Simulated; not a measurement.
Debugging a comparison of dispersion corrections of CH9NSSi2, SMILES CS[SiH](N)[SiH3] (the Python package of the program (0.2.0)).

The script, `ch9nssi2.py`:
```python
# -*- coding: utf-8 -*-
'''Dispersion corrections for CH9NSSi2.'''

import dft as az

GEOMETRY = '''
C     2.09940    0.56890   -0.06380
S     1.07300    0.29790   -1.52320
Si   -0.81280   -0.37900   -0.76980
N    -0.48920   -2.00260   -0.36660
Si   -1.66130    0.92840    0.94490
H     1.70020    1.38160    0.54860
H     3.10730    0.84770   -0.38370
H     2.17130   -0.34010    0.53960
H    -1.75750   -0.43830   -1.90630
H     0.36190   -2.05250    0.18740
H    -0.27390   -2.50050   -1.22880
H    -1.88670    2.32740    0.48790
H    -0.68340    0.97170    2.06950
H    -2.94830    0.38930    1.46450
'''

ch9nssi2 = az.Crystal.molecule()
for line in GEOMETRY.strip().splitlines():
    symbol, *xyz = line.split()
    ch9nssi2 = ch9nssi2.atom(symbol, [float(v) for v in xyz])

base = ch9nssi2.basis(gaussian='def2-SVP')
for name in ['pbe0', 'r2scan']:
    for correction in ('d3bj', 'd4'):
        r = base.functional(name, dispersion=correction).run(threads=1, pin='off').report
        print(f'{name:8s} {correction:5s} total {r["free_energy_ev"]:.5f} eV, of which dispersion {1000 * r["dispersion"]["energy"]["ev"]:.2f} meV')
```

Output of `python ch9nssi2.py`:
```text
Traceback (most recent call last):
  File "ch9nssi2.py", line 28, in <module>
    base = ch9nssi2.basis(gaussian='def2-SVP')
           ^^^^^^^^^^^^^^
AttributeError: 'Crystal' object has no attribute 'basis'
```

Why does it end like this?

The fault: settings are called on the crystal, without .calculation(). The correction:

`ch9nssi2.py`
```python
# -*- coding: utf-8 -*-
'''Dispersion corrections for CH9NSSi2.'''

import dft as az

GEOMETRY = '''
C     2.09940    0.56890   -0.06380
S     1.07300    0.29790   -1.52320
Si   -0.81280   -0.37900   -0.76980
N    -0.48920   -2.00260   -0.36660
Si   -1.66130    0.92840    0.94490
H     1.70020    1.38160    0.54860
H     3.10730    0.84770   -0.38370
H     2.17130   -0.34010    0.53960
H    -1.75750   -0.43830   -1.90630
H     0.36190   -2.05250    0.18740
H    -0.27390   -2.50050   -1.22880
H    -1.88670    2.32740    0.48790
H    -0.68340    0.97170    2.06950
H    -2.94830    0.38930    1.46450
'''

ch9nssi2 = az.Crystal.molecule()
for line in GEOMETRY.strip().splitlines():
    symbol, *xyz = line.split()
    ch9nssi2 = ch9nssi2.atom(symbol, [float(v) for v in xyz])

base = ch9nssi2.calculation().basis(gaussian='def2-SVP')
for name in ['pbe0', 'r2scan']:
    for correction in ('d3bj', 'd4'):
        r = base.functional(name, dispersion=correction).run(threads=1, pin='off').report
        print(f'{name:8s} {correction:5s} total {r["free_energy_ev"]:.5f} eV, of which dispersion {1000 * r["dispersion"]["energy"]["ev"]:.2f} meV')
```

The mended script runs so:

```console
$ python ch9nssi2.py
pbe0     d3bj  total -29241.76254 eV, of which dispersion -352.12 meV
pbe0     d4    total -29241.73560 eV, of which dispersion -325.18 meV
DeckWarning: the engine holds no damping parameters fitted to this dispersion correction and functional, so the run takes those fitted to r2scan beside the three-body term, which d3bj leaves out (hamiltonian.dispersion, under Limitations)
r2scan   d3bj  total -29251.35094 eV, of which dispersion -116.02 meV
r2scan   d4    total -29251.33071 eV, of which dispersion -95.78 meV
```
(Warnings from the package without file and line.)

Caveats:
- Total energies depend on the basis set; only differences at equal settings carry meaning.
- The geometry is a force-field or estimated start, not a minimum of this method, and the basis set is short of its limit. D4 holds the three-body term, and d3bj doesn't.
- A dispersion term here runs with damping parameters fitted for another variant or functional.
- Wall time of the script: 32 s on 1 thread of Arm Neoverse V1 (shared host), peak memory 0.34 GiB.
